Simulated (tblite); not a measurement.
# BPN2H6 (SMILES NB(N)P) at GFN1-xTB

What is the vertical singlet–triplet gap of BPN2H6 at GFN1-xTB? 

The results are computed with tblite 0.8.0.

21 further runs of the same task are left out: 21 set aside as unsound or not needed.

## (1) The molecule

BPN2H6: 10 atoms, total charge 0, spin state singlet. SMILES: `NB(N)P`. Geometry: relaxed at GFN2-xTB.

Bond lengths: N1–B2 1.400 Å, B2–N3 1.398 Å, B2–P4 1.946 Å, N1–H5 1.004 Å, N1–H6 1.006 Å, N3–H7 1.006 Å, N3–H8 1.004 Å, P4–H9 1.387 Å, P4–H10 1.387 Å. Some angles: N1–B2–N3 120.8°, N1–B2–P4 120.6°, N3–B2–P4 118.6°, B2–N1–H5 123.5°, B2–N1–H6 123.3°, B2–N3–H7 123.8°, B2–N3–H8 123.0°, B2–P4–H9 95.2°, B2–P4–H10 95.2°, H5–N1–H6 113.1°.

## (2) Energy and gradient at GFN1-xTB

File molecule.xyz:

```xyz
10
start geometry
N     -1.081460     0.235390    -0.675310
B      0.054150    -0.193590     0.021190
N      0.349850    -1.554780     0.140430
P      1.256020     1.095630     0.846690
H     -1.332940     1.201370    -0.784150
H     -1.731320    -0.394060    -1.114120
H     -0.215520    -2.286970    -0.253700
H      1.155590    -1.898420     0.630940
H      1.296130     1.948080    -0.247040
H      0.249490     1.847340     1.435070
```

File xtb_job.py:

```python
import json
import numpy as np
from tblite.interface import Calculator
from tblite.interface import symbols_to_numbers

symbols = list(map(str, np.loadtxt("molecule.xyz", skiprows=2, usecols=0, dtype=str, ndmin=1)))
numbers = np.array(symbols_to_numbers(symbols))
positions = np.loadtxt("molecule.xyz", skiprows=2, usecols=(1, 2, 3), ndmin=2) / 0.52917721

tb = Calculator("GFN1-xTB", numbers, positions, charge=0, uhf=0)
tb.set("verbosity", 0)
tb.set("accuracy", 0.1)
tb.add("spin-polarization", 1.0)
sp = tb.singlepoint()

print(f"Total energy: {sp.get('energy') * 627.5095:.8f} kcal/mol")
eps = np.atleast_2d(sp.get("orbital-energies")) * 27.211386
occ = np.atleast_2d(sp.get("orbital-occupations"))
filled = occ.sum(axis=0) if eps.shape[0] == 1 else occ[0]
homo = np.nonzero(filled > 0.5)[0].max()
print("  MO   occupation   energy/eV")
for i in range(max(0, homo - 4), min(eps.shape[1], homo + 5)):
    print(f"{i + 1:4d} {filled[i]:10.4f} {eps[0, i]:12.4f}")
mu = sp.get("dipole") * 2.541746
print(f"dipole: {np.linalg.norm(mu):.4f} D, components " + " ".join(f"{c:.4f}" for c in mu))
q = sp.get("charges")
g = sp.get("gradient")
print("atom     charge      dE/dx        dE/dy        dE/dz   (Eh/bohr)")
for i, s in enumerate(symbols):
    print(f"{s:<2}{i + 1:<3} {q[i]:9.4f} {g[i, 0]:12.7f} {g[i, 1]:12.7f} {g[i, 2]:12.7f}")
print(f"gradient norm {np.linalg.norm(g):.6f} Eh/bohr")
out = {k: np.asarray(sp.get(k)).tolist() for k in ("energy", "gradient", "charges", "dipole", "orbital-energies", "orbital-occupations")}
out.update(symbols=symbols, positions=(positions * 0.529177210903).tolist())
json.dump(out, open("results.json", "w"))
```

On the command line:

```bash
$ python xtb_job.py
```

Standard output:

```text
Total energy: -8626.70840968 kcal/mol
  MO   occupation   energy/eV
   8     1.0000     -12.7837
   9     1.0000     -11.9163
  10     1.0000     -11.7234
  11     1.0000     -10.6693
  12     1.0000     -10.1793
  13     0.0000      -4.9125
  14     0.0000      -3.6221
  15     0.0000      -3.2813
  16     0.0000      -2.9061
dipole: 3.1705 D, components -2.3595 -1.4467 -1.5465
atom     charge      dE/dx        dE/dy        dE/dz   (Eh/bohr)
N 1     -0.5028    0.0138767   -0.0002367    0.0087099
B 2      0.3223   -0.0094015   -0.0127174   -0.0067004
N 3     -0.5000    0.0001025    0.0153799    0.0008666
P 4     -0.1105   -0.0068350    0.0042758   -0.0039064
H 5      0.1975   -0.0025039    0.0015246   -0.0014878
H 6      0.2009   -0.0010960    0.0001362   -0.0006351
H 7      0.2007    0.0001016   -0.0013838   -0.0000007
H 8      0.1987    0.0009477   -0.0025733    0.0004497
H 9     -0.0035    0.0003182   -0.0024186    0.0046686
H 10    -0.0033    0.0044896   -0.0019868   -0.0019644
gradient norm 0.030965 Eh/bohr
```

It took 0.38 s on 1 thread of Intel Xeon at 2.50GHz (Skylake/Cascade Lake), shared host.

## (3) The triplet

File geom.xyz:

```xyz
10

N     -1.081460     0.235390    -0.675310
B      0.054150    -0.193590     0.021190
N      0.349850    -1.554780     0.140430
P      1.256020     1.095630     0.846690
H     -1.332940     1.201370    -0.784150
H     -1.731320    -0.394060    -1.114120
H     -0.215520    -2.286970    -0.253700
H      1.155590    -1.898420     0.630940
H      1.296130     1.948080    -0.247040
H      0.249490     1.847340     1.435070
```

File script.py:

```python
import json
import numpy as np
from ase.io import read
from tblite.ase import TBLite
from ase.units import Debye

molecule = read("geom.xyz")
start = molecule.get_positions()

molecule.calc = TBLite(
    method="GFN1-xTB",
    multiplicity=3,
    accuracy=0.1,
    spin_polarization=1.0,
)
print(f"Potential energy: {molecule.get_potential_energy():.6f} eV")
print(f"Dipole: {np.linalg.norm(molecule.get_dipole_moment()) / Debye:.4f} D")
for a, q in zip(molecule, molecule.get_charges()):
    print(f"{a.symbol}{a.index + 1} {q:+.4f}")
print("Forces (eV/angstrom):")
for a, F in zip(molecule, molecule.get_forces()):
    print(f"{a.symbol:<2} {F[0]:11.6f} {F[1]:11.6f} {F[2]:11.6f}")
json.dump(dict(energy=molecule.get_potential_energy(), forces=molecule.get_forces().tolist(), dipole=molecule.get_dipole_moment().tolist(), charges=molecule.get_charges().tolist(),
               symbols=molecule.get_chemical_symbols(), start=start.tolist(), final=molecule.positions.tolist()), open("results.json", "w"))
```

On the command line:

```bash
$ python script.py
```

Standard output:

```text
------------------------------------------------------------
  cycle        total energy    energy error   density error
------------------------------------------------------------
      1     -13.50052074139  -1.3653975E+01   4.4551400E-01
      2     -13.27091907391   2.2960167E-01   2.4678321E-01
      3     -12.88947938721   3.8143969E-01   3.1681376E-01
      4     -13.46747378355  -5.7799440E-01   1.5419283E-01
      5     -13.52911403402  -6.1640250E-02   9.1915387E-02
      6     -13.53808869703  -8.9746630E-03   7.2344029E-02
      7     -13.55654385692  -1.8455160E-02   2.5394671E-02
      8     -13.56120552592  -4.6616690E-03   1.6989021E-02
      9     -13.56139923285  -1.9370693E-04   9.5521296E-03
     10     -13.56132859172   7.0641122E-05   6.8359082E-03
     11     -13.56158629258  -2.5770086E-04   3.0042110E-04
     12     -13.56158446419   1.8283953E-06   5.8063835E-04
     13     -13.56158638391  -1.9197266E-06   2.8129496E-04
     14     -13.56158669660  -3.1268340E-07   7.3805475E-05
     15     -13.56158669702  -4.2743231E-10   1.8419999E-05
     16     -13.56158669892  -1.8974493E-09   8.3306272E-06
     17     -13.56158669939  -4.6668092E-10   2.2594479E-06
     18     -13.56158669939   1.0604850E-12   8.2827448E-07
------------------------------------------------------------

 total:                                   0.030 sec
Potential energy: -369.029571 eV
Dipole: 1.1952 D
N1 -0.5177
B2 +0.2872
N3 -0.5317
P4 +0.0126
H5 +0.1961
H6 +0.2105
H7 +0.2031
H8 +0.1912
H9 -0.0256
H10 -0.0257
Forces (eV/angstrom):
N    -1.505090    1.351847   -0.883965
B     1.987700    0.513081    1.254969
N     0.618684   -2.574312    0.260660
P    -1.324274   -2.742162   -0.987371
H     0.066946   -0.050190    0.038499
H     0.271443   -0.053649    0.174564
H    -0.015694    0.224529   -0.000514
H    -0.068031    0.077957   -0.037551
H     0.339541    1.651228   -0.486830
H    -0.371223    1.601671    0.667538
```

Run time: 1.7 s. Hardware: 1 thread of Intel Xeon at 2.50GHz (Skylake/Cascade Lake), shared host; peak memory 0.091 GiB.

## (4) What came out

At GFN1-xTB:

| quantity | value |
| --- | --- |
| singlet: total energy | -13.74753 Eh |
| singlet: dipole moment | 3.17 D |
| singlet: HOMO energy | -10.18 eV |
| singlet: LUMO energy | -4.91 eV |
| singlet: HOMO–LUMO gap | 5.27 eV |
| singlet: largest force on an atom | 0.883 eV/Å |
| triplet: total energy | -13.56159 Eh |
| triplet: dipole moment | 1.20 D |
| triplet: largest force on an atom | 3.201 eV/Å |
| vertical energy of the triplet above the singlet | 5.060 eV |

In words: At this shape the triplet lies 5.06 eV (117 kcal/mol) above the singlet. The largest force (singlet) is 0.88 eV/Å: the shape isn't a stationary point for this species at this level. Mulliken charges (singlet) run from -0.50 on N1 to +0.32 on B2.
